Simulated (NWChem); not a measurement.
|  | SMILES | formula | geometry optimised at |
|---|---|---|---|
| A | C=CC(F)F | C3H4F2 | B3LYP/6-31G* (spherical d) |
| B | F[C@@H]1C[C@H]1F | C3H4F2 | B3LYP/6-31G* (spherical d) |
| C | O=C1C[SiH2]C1 | C3H6OSi | B3LYP/6-31G* (spherical d) |
| D | CC=C(F)F | C3H4F2 | B3LYP/6-31G* (spherical d) |

Q: Rank by dipole moment, lowest first, as NWChem gives it at B3LYP/def2-SVP. Flexible species stand in one conformer each, which need not be the lowest.

A: B (1.06 D), D (1.53 D), A (2.05 D), C (2.78 D)
